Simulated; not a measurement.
**BiP4: a trial structure relaxed**

Aim: relax a trial structure of BiP4 and see where it ends.

Method: DFT PBE, scalar-relativistic, plane waves, PAW.

## 1. The structure to begin with

The structure is cubic, space group Im-3m (No. 229). Conventional cell: a = 5.961 Å, b = 5.961 Å, c = 5.961 Å, α = 90.00°, β = 90.00°, γ = 90.00°. Bi (site symmetry m-3m) has 8 P at 2.58 Å as nearest neighbours. Around P (site symmetry -3m) lie 2 Bi at 2.58 Å.

Coordinates:

```cif
data_structure
_symmetry_space_group_name_H-M 'Im-3m'
_symmetry_Int_Tables_number 229
_cell_length_a 5.9611
_cell_length_b 5.9611
_cell_length_c 5.9611
_cell_angle_alpha 90.000
_cell_angle_beta 90.000
_cell_angle_gamma 90.000
_cell_volume 211.83
loop_
_atom_site_label
_atom_site_type_symbol
_atom_site_symmetry_multiplicity
_atom_site_Wyckoff_symbol
_atom_site_fract_x
_atom_site_fract_y
_atom_site_fract_z
_atom_site_occupancy
Bi1 Bi 2 a 0.00000 0.00000 0.00000 1
P1 P 8 c 0.25000 0.25000 0.25000 1
```

A structure generator made this guess: species swapped into a database cell of Hg4Pt (Im-3m, No. 229), with P on the Hg sites and Bi on the Pt sites. Its size is a rough estimate.

## 2. Probe: one point on a coarse mesh

Contents of input.yaml:

```yaml
crystal:
  lattice:
    - [-2.98057401, 2.98057401, 2.98057401]
    - [2.98057401, -2.98057401, 2.98057401]
    - [2.98057401, 2.98057401, -2.98057401]
  atoms:
    - { symbol: Bi, position: [0.0, 0.0, 0.0] }
    - { symbol: P, position: [0.5, 0.5, 0.5] }
    - { symbol: P, position: [0.5, 0.0, 0.0] }
    - { symbol: P, position: [0.0, 0.0, 0.5] }
    - { symbol: P, position: [0.0, 0.5, 0.0] }
basis:
  ecutwfc: 420
kpoints:
  mp_grid: { grid: [4, 4, 4] }
hamiltonian:
  xc: pbe
scf:
  occupations: { method: gaussian, width: 0.1 }
  lower_state_search: "off"
output:
  forces: true
  stress: true
  eigenvalues: true
```

Command:

```console
dft run input.yaml --threads 1 --pin off --max-ram 2048MiB --backend cpu --events-out ev --progress --plain --runs-dir out
```

Standard output:

```text
[... 31 lines left out ...]
SCF 1 converged in 6 iterations: F = -15412.606229 eV  dr2 = 1.33e-8
SCF converged after 6 iterations
Free energy (F): -15412.606229 eV
Harris-Foulkes:  -15412.606229 eV  (|F-HF|=2.96e-9)
Internal energy: -15412.594332 eV  (E = F + TS)
E sigma→0 (E₀):  -15412.600281 eV
Entropy (-TS):   -0.011898 eV (-2.380 meV/atom)
Fermi energy:    8.453840 eV
--- Per-component energies (eV) ---
  E_band       = -85.092024
  E_kinetic    = 580.873761
  E_local      = -2121.182621  (includes V_loc(G=0)·N_el)
  E_nonlocal   = 701.262934
  E_hartree    = 727.949474
  E_xc         = -394.405294
  E_vxc        = -383.957999  (∫ρ·V_xc dr)
  E_paw        = -12942.175344  (= ΣΔE_a)
  E_vpaw       = -317.984509  (= ΣTr[D̂ρ^β])
  E_aug_tail   = -0.000445  (compensation charges beyond the density's cutoff)
  E_ewald      = -1964.916797
  E_smearing   = -0.011898  (= −TS)
  E_closure    = 0.000000  (closes the sum)
  Σ components = -15412.606229   (vs F -15412.606229, Δ=0.00e0)
--- Forces (eV/Å), atoms counted from 1 ---
  atom   1  Bi    -0.00000000     0.00000000    -0.00000000
  atom   2  P      0.00000000     0.00000000     0.00000000
  atom   3  P      0.00000000    -0.00000000    -0.00000000
  atom   4  P      0.00000000     0.00000000    -0.00000000
  atom   5  P      0.00000000    -0.00000000     0.00000000
  max |Σ_I F_I| component: 2.51e-30 eV/Å
--- Stress (GPa, compression-positive) ---
       13.080597       0.000000       0.000000
        0.000000      13.080597      -0.000000
        0.000000      -0.000000      13.080597
  P = ⅓ Tr σ = 13.0806 GPa (130.806 kbar)
--- Band table (eV; the first three rows and the last of 8) ---
  k-point 0: bands = ["-15.0352", "-15.0352", "-15.0352", "-14.8970", "-14.8970", "-6.8207", "-0.2162", "-0.2162", "-0.2162", "1.3725", "1.8122", "1.8122", "1.8122", "5.0568", "5.0568", "5.0568", "9.6997", "9.6997", "9.6997", "10.6799", "11.0847", "11.0847", "12.7011"]
  k-point 1: bands = ["-15.0357", "-15.0314", "-15.0267", "-14.8976", "-14.8975", "-6.4666", "-1.9359", "-1.0880", "-0.4120", "0.5662", "1.8873", "3.5510", "4.8735", "5.2186", "5.3992", "6.0285", "8.2093", "8.4176", "9.6116", "10.1171", "11.2163", "12.0530", "12.0970"]
  k-point 2: bands = ["-15.0362", "-15.0276", "-15.0181", "-14.8983", "-14.8980", "-5.9259", "-3.2994", "-1.5860", "-0.5813", "0.4934", "1.9543", "5.5996", "5.7727", "5.9482", "6.7479", "6.9090", "7.4086", "8.1127", "8.7156", "9.2768", "9.9482", "10.8552", "11.1858"]
  k-point 7: bands = ["-15.0188", "-15.0188", "-15.0188", "-14.8999", "-14.8999", "-4.9313", "-2.9616", "-2.9616", "-2.9616", "1.5188", "3.3911", "3.3911", "6.1056", "6.1056", "6.1056", "9.4783", "9.4783", "9.4783", "10.6934", "10.9171", "10.9171", "10.9171", "11.6372"]
```

It took 1.2 s on 1 thread of Intel Xeon Platinum 8488C (Sapphire Rapids), shared host; peak memory 0.4 GiB.

From the probe: pressure 13.1 GPa, largest force 0.00 eV/Å, gap on this mesh none (metal). A cheap, loose relaxation comes first.

## 3. Rough relaxation on the coarse mesh

Edit input.yaml of step 2 so:

```diff
@@ -24 +24,6 @@
   eigenvalues: true
+relax:
+  adjacent_minimum: "off"
+  f_tol: 0.04
+  max_steps: 70
+  cell: { stress_tol: 0.4 }
```

Command:

```console
dft run input.yaml --threads 1 --pin off --max-ram 2048MiB --backend cpu --events-out ev --progress --plain --runs-dir out
```

Standard output:

```text
Warning: RAYON_NUM_THREADS=1 ignored (pool sized by the plan → 1); use --threads N
Engine: dft, x86_64-unknown-linux-gnu
Pseudopotentials: kind: paw
Pseudopotential: Bi, paw, valence charge 15, recommended cutoff 420 eV (normal), Bi.paw
Pseudopotential: P, paw, valence charge 5, recommended cutoff 420 eV (normal), P.paw
Functional definition: PBE
  parameter kappa = 0.804
  parameter beta = 0.06672455060314922
  exchange = pbe_x(kappa = kappa, mu = beta*pi^2/3)
  correlation = pbe_c(beta = beta)
Crystal: 5 atoms, lattice volume = 105.916 Å³
Basis set: ecut = 420 eV, 2093 PW (Γ), exchange–correlation on 72×72×72 points (8 copies of the dense FFT grid, shifted against one another)
Bands: 23, of which v1, the nominal top of the filled ones, is band 18 counted from 1 (17 counted from 0)
Symmetry: 48 space group operations
Space group: Im-3m (ITA 229), of the structure as read, at distance tolerance 4.7e-5 Å
k-points: 8 of 64
Non-local potential: Bi, projectors of the file, l = 0: 2, l = 1: 2, l = 2: 2, l = 3: 2
Non-local potential: P, projectors of the file, l = 0: 2, l = 1: 2, l = 2: 2
PAW form: soft (Blöchl's): semilocal exchange-correlation on the pseudo side does not see the compensation charge
PAW one-centre angular grid: Bi, 590 points (default); XC on 64 Gauss nodes
PAW one-centre angular grid: P, 110 points (default); XC on 64 Gauss nodes
Initial density: superposition of atomic densities (neutral atoms: chi_scale 0, normalization atom), corrected by the library's trained network
Initial wavefunctions: pseudopotential atomic-orbital guess
Functional: x = pbe(κ = 0.804, μ = 0.2195149727645171), c = pbe(β = 0.06672455060314922)
SCF iter   1: F=—  HF=-15412.602870 eV  |F-HF|=—  |Δ(HF+E_count)|=         —  Δρ=1.59e-3  dr2=2.56e-3  ethr=1.77e-3  ⟨swp⟩=10.8  Hψ=1133  notcnv=0
preconditioner: auto → Resta (q_TF=auto, 2.269 Å⁻¹)  ε∞=6.4  [insulator: Δε(μ)=0.121 eV  Ē_g=7.790 eV  σ=0.100 eV  W_gap=0.58  n_scr=18 (ndim 8)  ℏωp=18.0 eV  f_vac=0.004  D(μ)=2.40/eV (n_scr^D=12)  ε∞_Penn≈6.4]
SCF iter   2: F=—  HF=-15412.604804 eV  |F-HF|=—  |Δ(HF+E_count)|=   1.93e-3  Δρ=8.62e-4  dr2=5.81e-4  ethr=7.31e-6  ⟨swp⟩=2.4  Hψ=392  notcnv=0
SCF iter   3: F=—  HF=-15412.606051 eV  |F-HF|=—  |Δ(HF+E_count)|=   1.25e-3  Δρ=2.29e-4  dr2=6.69e-5  ethr=1.66e-6  ⟨swp⟩=2.0  Hψ=280  notcnv=0
SCF iter   4: F=—  HF=-15412.606218 eV  |F-HF|=—  |Δ(HF+E_count)|=   1.67e-4  Δρ=5.96e-5  dr2=6.57e-6  ethr=1.91e-7  ⟨swp⟩=2.1  Hψ=277  notcnv=0
SCF iter   5: F=—  HF=-15412.606229 eV  |F-HF|=—  |Δ(HF+E_count)|=   1.12e-5  Δρ=1.23e-5  dr2=1.46e-7  ethr=1.88e-8  ⟨swp⟩=2.1  Hψ=279  notcnv=0
SCF iter   6: F=-15412.606229 eV  HF=-15412.606229 eV  |F-HF|=2.97e-9  |Δ(HF+E_count)|=   5.68e-8  Δρ=3.24e-6  dr2=1.32e-8  ethr=2.86e-10  ⟨swp⟩=8.5  Hψ=963  notcnv=0
SCF 1 converged in 6 iterations: F = -15412.606229 eV  dr2 = 1.32e-8
relax step   1: F+E_penalty+E_count = -15412.60622946 eV  Δ(F+E_penalty+E_count) = +0.000e0 eV  max|allowed force component| = 1.599e-29 eV/Å  Δτ_max = 0.0000 Å  P = +13.081 GPa  Ω = 105.916 Å³  (6 SCF iters, dr2 threshold 1.00e-7 eV, accepted)
Crystal: 5 atoms, lattice volume = 122.173 Å³
Basis set: ecut = 420 eV, 2347 PW (Γ), exchange–correlation on 72×72×72 points (8 copies of the dense FFT grid, shifted against one another)
Initial density: handed on by an earlier stage of this run
Initial wavefunctions: those handed on with the density
iter 1 solved again at ethr=4.81e-5 eV; its pass at ethr=3.10e-3 eV (dr2=1.68e-2 eV) is discarded
SCF iter   1: F=—  HF=-15413.242514 eV  |F-HF|=—  |Δ(HF+E_count)|=         —  Δρ=2.96e-3  dr2=1.73e-2  ethr=4.81e-5  ⟨swp⟩=2.2  Hψ=1382  notcnv=0
preconditioner: auto → LDOS  [metal: Δε(μ)=0.056 eV  Ē_g=7.160 eV  σ=0.100 eV  W_gap=0.31  n_scr=18 (ndim 8)  ℏωp=16.8 eV  f_vac=0.012  D(μ)=3.79/eV (n_scr^D=18)  β→1.0]
SCF iter   2: F=—  HF=-15413.240513 eV  |F-HF|=—  |Δ(HF+E_count)|=   2.00e-3  Δρ=9.45e-4  dr2=1.40e-3  ethr=4.81e-5  ⟨swp⟩=2.1  Hψ=273  notcnv=0
preconditioner: auto → Kerker (q_TF=auto, 2.215 Å⁻¹)  [metal: Δε(μ)=0.071 eV  Ē_g=7.159 eV  σ=0.100 eV  W_gap=0.38  n_scr=18 (ndim 8)  ℏωp=16.8 eV  f_vac=0.008  D(μ)=3.68/eV (n_scr^D=18)  β→0.5]
SCF iter   3: F=—  HF=-15413.241008 eV  |F-HF|=—  |Δ(HF+E_count)|=   4.94e-4  Δρ=4.35e-4  dr2=2.71e-4  ethr=4.01e-6  ⟨swp⟩=1.8  Hψ=260  notcnv=0
SCF iter   4: F=—  HF=-15413.241199 eV  |F-HF|=—  |Δ(HF+E_count)|=   1.92e-4  Δρ=7.49e-5  dr2=1.17e-5  ethr=7.74e-7  ⟨swp⟩=2.6  Hψ=281  notcnv=0
SCF iter   5: F=—  HF=-15413.241220 eV  |F-HF|=—  |Δ(HF+E_count)|=   2.07e-5  Δρ=1.83e-5  dr2=7.83e-7  ethr=3.35e-8  ⟨swp⟩=2.2  Hψ=284  notcnv=0
SCF iter   6: F=-15413.241222 eV  HF=-15413.241222 eV  |F-HF|=6.39e-8  |Δ(HF+E_count)|=   1.45e-6  Δρ=5.75e-6  dr2=3.60e-8  ethr=1.43e-9  ⟨swp⟩=7.6  Hψ=964  notcnv=0
SCF 2 converged in 6 iterations: F = -15413.241222 eV  dr2 = 3.60e-8
relax step   2: F+E_penalty+E_count = -15413.24122158 eV  Δ(F+E_penalty+E_count) = -6.350e-1 eV  max|allowed force component| = 1.413e-30 eV/Å  Δτ_max = 0.0000 Å  P = +0.919 GPa  Ω = 122.173 Å³  energy of the carried Pulay correction = -3.359e-3 eV  (6 SCF iters, dr2 threshold 5.00e-7 eV, accepted)
Crystal: 5 atoms, lattice volume = 123.606 Å³
iter 1 solved again at ethr=2.68e-7 eV; its pass at ethr=3.10e-3 eV (dr2=9.38e-5 eV) is discarded
SCF iter   1: F=—  HF=-15413.245912 eV  |F-HF|=—  |Δ(HF+E_count)|=         —  Δρ=2.13e-4  dr2=9.35e-5  ethr=2.68e-7  ⟨swp⟩=3.8  Hψ=1298  notcnv=0
preconditioner: auto → Kerker (q_TF=auto, 2.211 Å⁻¹)  [metal: Δε(μ)=0.082 eV  Ē_g=7.109 eV  σ=0.100 eV  W_gap=0.43  n_scr=18 (ndim 8)  ℏωp=16.7 eV  f_vac=0.005  D(μ)=3.77/eV (n_scr^D=18)]
SCF iter   2: F=—  HF=-15413.245914 eV  |F-HF|=—  |Δ(HF+E_count)|=   2.30e-6  Δρ=1.40e-4  dr2=4.43e-5  ethr=2.67e-7  ⟨swp⟩=1.0  Hψ=184  notcnv=0
SCF iter   3: F=—  HF=-15413.245912 eV  |F-HF|=—  |Δ(HF+E_count)|=   2.40e-6  Δρ=3.50e-5  dr2=3.09e-6  ethr=1.27e-7  ⟨swp⟩=2.2  Hψ=285  notcnv=0
iter 4 did not close the SCF: its close was put off for the readings that it lacked (scf_convergence_deferred on its scf_iter line)
SCF iter   4: F=-15413.245915 eV  HF=-15413.245915 eV  |F-HF|=5.21e-7  |Δ(HF+E_count)|=   2.62e-6  Δρ=1.18e-5  dr2=2.35e-7  ethr=8.84e-9  ⟨swp⟩=2.2  Hψ=267  notcnv=0
iter 5 did not close the SCF: its close was put off for the readings that it lacked (scf_convergence_deferred on its scf_iter line)
SCF iter   5: F=-15413.245915 eV  HF=-15413.245915 eV  |F-HF|=4.68e-8  |Δ(HF+E_count)|=   5.75e-7  Δρ=3.24e-6  dr2=1.70e-8  ethr=6.71e-10  ⟨swp⟩=2.2  Hψ=288  notcnv=0
SCF iter   6: F=-15413.245915 eV  HF=-15413.245915 eV  |F-HF|=2.44e-9  |Δ(HF+E_count)|=   5.59e-8  Δρ=7.47e-7  dr2=8.23e-10  ethr=4.86e-11  ⟨swp⟩=3.6  Hψ=780  notcnv=0
SCF 3 converged in 6 iterations: F = -15413.245915 eV  dr2 = 8.23e-10
relax step   3: F+E_penalty+E_count = -15413.24591530 eV  Δ(F+E_penalty+E_count) = -4.694e-3 eV  max|allowed force component| = 3.563e-30 eV/Å  Δτ_max = 0.0000 Å  P = +0.199 GPa  Ω = 123.606 Å³  energy of the carried Pulay correction = -3.632e-3 eV  (6 SCF iters, dr2 threshold 5.00e-7 eV, accepted)
Basis set: ecut = 420 eV, 2347 PW (Γ), exchange–correlation on 80×80×80 points (8 copies of the dense FFT grid, shifted against one another)
Initial wavefunctions: pseudopotential atomic-orbital guess (no wavefunctions were taken with the density)
iter 1 solved again at ethr=1.43e-7 eV; its pass at ethr=3.10e-3 eV (dr2=4.99e-5 eV) is discarded
SCF iter   1: F=—  HF=-15413.246297 eV  |F-HF|=—  |Δ(HF+E_count)|=         —  Δρ=6.28e-4  dr2=1.60e-5  ethr=1.43e-7  ⟨swp⟩=4.0  Hψ=1676  notcnv=0
preconditioner: auto → Kerker (q_TF=auto, 2.211 Å⁻¹)  [metal: Δε(μ)=0.084 eV  Ē_g=7.109 eV  σ=0.100 eV  W_gap=0.44  n_scr=18 (ndim 8)  ℏωp=16.7 eV  f_vac=0.004  D(μ)=3.75/eV (n_scr^D=18)]
SCF iter   2: F=—  HF=-15413.251131 eV  |F-HF|=—  |Δ(HF+E_count)|=   4.83e-3  Δρ=3.18e-4  dr2=3.71e-6  ethr=4.56e-8  ⟨swp⟩=2.2  Hψ=285  notcnv=0
SCF iter   3: F=—  HF=-15413.252767 eV  |F-HF|=—  |Δ(HF+E_count)|=   1.64e-3  Δρ=1.70e-5  dr2=3.88e-8  ethr=1.06e-8  ⟨swp⟩=2.2  Hψ=297  notcnv=0
SCF iter   4: F=—  HF=-15413.252771 eV  |F-HF|=—  |Δ(HF+E_count)|=   3.79e-6  Δρ=1.92e-6  dr2=7.26e-9  ethr=1.11e-10  ⟨swp⟩=2.2  Hψ=322  notcnv=0
iter 5 did not close the SCF: its close was put off for the readings that it lacked (scf_convergence_deferred on its scf_iter line)
SCF iter   5: F=-15413.252771 eV  HF=-15413.252771 eV  |F-HF|=2.38e-9  |Δ(HF+E_count)|=   8.87e-9  Δρ=8.85e-7  dr2=2.41e-9  ethr=2.07e-11  ⟨swp⟩=2.2  Hψ=244  notcnv=0
SCF iter   6: F=-15413.252771 eV  HF=-15413.252771 eV  |F-HF|=2.06e-10  |Δ(HF+E_count)|=   2.96e-9  Δρ=2.98e-7  dr2=2.83e-10  ethr=6.89e-12  ⟨swp⟩=5.5  Hψ=898  notcnv=0
SCF 4 converged in 6 iterations: F = -15413.252771 eV  dr2 = 2.83e-10
relax step   4: F+E_penalty+E_count = -15413.25277062 eV  Δ(F+E_penalty+E_count) = -6.855e-3 eV  max|allowed force component| = 1.893e-30 eV/Å  Δτ_max = 0.0000 Å  P = +0.280 GPa  Ω = 123.606 Å³  stress off target by 2.80e-1 GPa  SCF on the basis re-selected at this cell (its energy is not comparable with the rows above)  (6 SCF iters)
basis re-selected at this cell: Δ(F+E_penalty+E_count) = -6.855e-3 eV, ΔP = +0.081 GPa vs the last step (what re-selecting the basis moved, of the pressure what is left beyond the Pulay correction that the steps carried, after the strain that the cell walked since its last selection, with what the two solves' SCF thresholds leave and, on support functions, any second-order correction that the steps lacked; it is no measure of the basis error at this ecutwfc). The dense FFT grid was sized anew with the basis: this SCF ran on 40×40×40 points, the steps before it on 36×36×36, so part of this shift can come from that change (see relax.cell in the input reference). This SCF's stress stands 2.80e-1 GPa from its target on what of the cell is left free (relax.cell.stress_tol is 4.00e-1 GPa) and its largest allowed force component is 1.89e-30 eV/Å (relax.f_tol is 4.00e-2 eV/Å): within both
SCF converged after 6 iterations
Free energy (F): -15413.252771 eV
Harris-Foulkes:  -15413.252771 eV  (|F-HF|=2.06e-10)
Internal energy: -15413.233964 eV  (E = F + TS)
E sigma→0 (E₀):  -15413.243367 eV
Entropy (-TS):   -0.018807 eV (-3.761 meV/atom)
Fermi energy:    6.504637 eV
--- Per-component energies (eV) ---
  E_band       = -141.543381
  E_kinetic    = 567.748535
  E_local      = -2252.539960  (includes V_loc(G=0)·N_el)
  E_nonlocal   = 698.903376
  E_hartree    = 769.091673
  E_xc         = -388.721305
  E_vxc        = -376.294124  (∫ρ·V_xc dr)
  E_paw        = -12941.404356  (= ΣΔE_a)
  E_vpaw       = -317.544677  (= ΣTr[D̂ρ^β])
  E_aug_tail   = -0.000412  (compensation charges beyond the density's cutoff)
  E_ewald      = -1866.311515
  E_smearing   = -0.018807  (= −TS)
  E_closure    = -0.000000  (closes the sum)
  Σ components = -15413.252771   (vs F -15413.252771, Δ=0.00e0)
--- Forces (eV/Å), atoms counted from 1 ---
  atom   1  Bi    -0.00000000     0.00000000     0.00000000
  atom   2  P     -0.00000000    -0.00000000    -0.00000000
  atom   3  P      0.00000000    -0.00000000    -0.00000000
  atom   4  P      0.00000000    -0.00000000     0.00000000
  atom   5  P     -0.00000000     0.00000000     0.00000000
  max |Σ_I F_I| component: 2.17e-30 eV/Å
--- Stress (GPa, compression-positive) ---
        0.279867       0.000000       0.000000
        0.000000       0.279867      -0.000000
       -0.000000      -0.000000       0.279867
  P = ⅓ Tr σ = 0.2799 GPa (2.799 kbar)
--- Band table (eV; the first three rows and the last of 8) ---
  k-point 0: bands = ["-16.7603", "-16.7603", "-16.7603", "-16.6848", "-16.6848", "-7.5574", "-2.1680", "-2.1680", "-2.1680", "-0.8442", "0.7645", "0.7645", "0.7645", "3.7031", "3.7031", "3.7031", "7.5467", "7.5467", "7.5467", "8.3472", "9.6783", "9.6783", "9.8877"]
  k-point 1: bands = ["-16.7606", "-16.7584", "-16.7562", "-16.6851", "-16.6851", "-7.2568", "-3.3285", "-2.6796", "-2.2864", "-1.4171", "0.8362", "2.0362", "3.1071", "3.8512", "3.8680", "4.4826", "6.3789", "6.5351", "7.4024", "7.8778", "8.7151", "9.4010", "10.5687"]
  k-point 2: bands = ["-16.7608", "-16.7565", "-16.7520", "-16.6854", "-16.6853", "-6.8090", "-4.4284", "-3.0343", "-2.3944", "-1.4860", "0.9031", "3.9607", "4.0110", "4.3334", "5.1507", "5.1778", "5.5429", "6.2876", "6.5816", "6.8929", "7.7669", "8.4892", "8.7159"]
  k-point 7: bands = ["-16.7523", "-16.7523", "-16.7523", "-16.6861", "-16.6861", "-5.9429", "-4.1986", "-4.1986", "-4.1986", "-0.8388", "2.3028", "2.3028", "4.4440", "4.4440", "4.4440", "7.3948", "7.3948", "7.3948", "7.7044", "8.4392", "8.4392", "8.4392", "9.0785"]
--- Relaxed structure (3 steps of the walk, 3 accepted, 1 SCFs on fresh bases) ---
  F+E_penalty+E_count = -15413.25277062 eV   max|allowed force component| = 1.893e-30 eV/Å   (the final SCF, on the basis selected at the relaxed cell)
  cell:  # Å, volume = 123.6061 Å³
    - [-3.138050583180715, 3.138050583180714, 3.138050583180714]
    - [3.138050583180715, -3.138050583180714, 3.138050583180714]
    - [3.138050583180715, 3.138050583180714, -3.138050583180714]
  atoms:
    - { symbol: Bi, position: [-8.012393327687149e-34, 1.4990929451801779e-33, 1.4904774684837402e-33] }
    - { symbol: P, position: [0.49999999999999994, 0.5, 0.5] }
    - { symbol: P, position: [0.49999999999999994, -2.7755575615628914e-17, -2.7755575615628914e-17] }
    - { symbol: P, position: [0.0, 2.7755575615628914e-17, 0.5] }
    - { symbol: P, position: [0.0, 0.5, 2.7755575615628914e-17] }
```

It took 5.1 s on 1 thread of Intel Xeon Platinum 8488C (Sapphire Rapids), shared host; peak memory 0.44 GiB.

Relaxation path:

| step | E - E(step 1) (eV/cell) | largest force component (eV/Å) | pressure (GPa) | volume (Å³) |
| --- | --- | --- | --- | --- |
| 1 | 0.0000 | 0.0000 | 13.08 | 105.92 |
| 2 | -0.6350 | 0.0000 | 0.92 | 122.17 |
| 3 | -0.6397 | 0.0000 | 0.20 | 123.61 |
| 4 | -0.6465 | 0.0000 | 0.28 | 123.61 |

Step 1 is the start. Step 4 repeats the geometry before it on a plane-wave basis chosen anew for that cell, so its energy need not be comparable with the rows above.

Lengths and angles in the start's conventional setting:

|  | before | after | change |
| --- | --- | --- | --- |
| a (Å) | 5.961 | 6.276 | +5.3 % |
| b (Å) | 5.961 | 6.276 | +5.3 % |
| c (Å) | 5.961 | 6.276 | +5.3 % |
| volume (Å³/atom) | 21.18 | 24.72 | +16.7 % |
| shortest distance (Å) | 2.581 | 2.718 | +5.3 % |
| space group (0.01 Å) | Im-3m | Im-3m | same |

Forces and stress were held to the start's 48 operations: a distortion of lower symmetry was not tested.

(Part 1 of 2 ends here.)
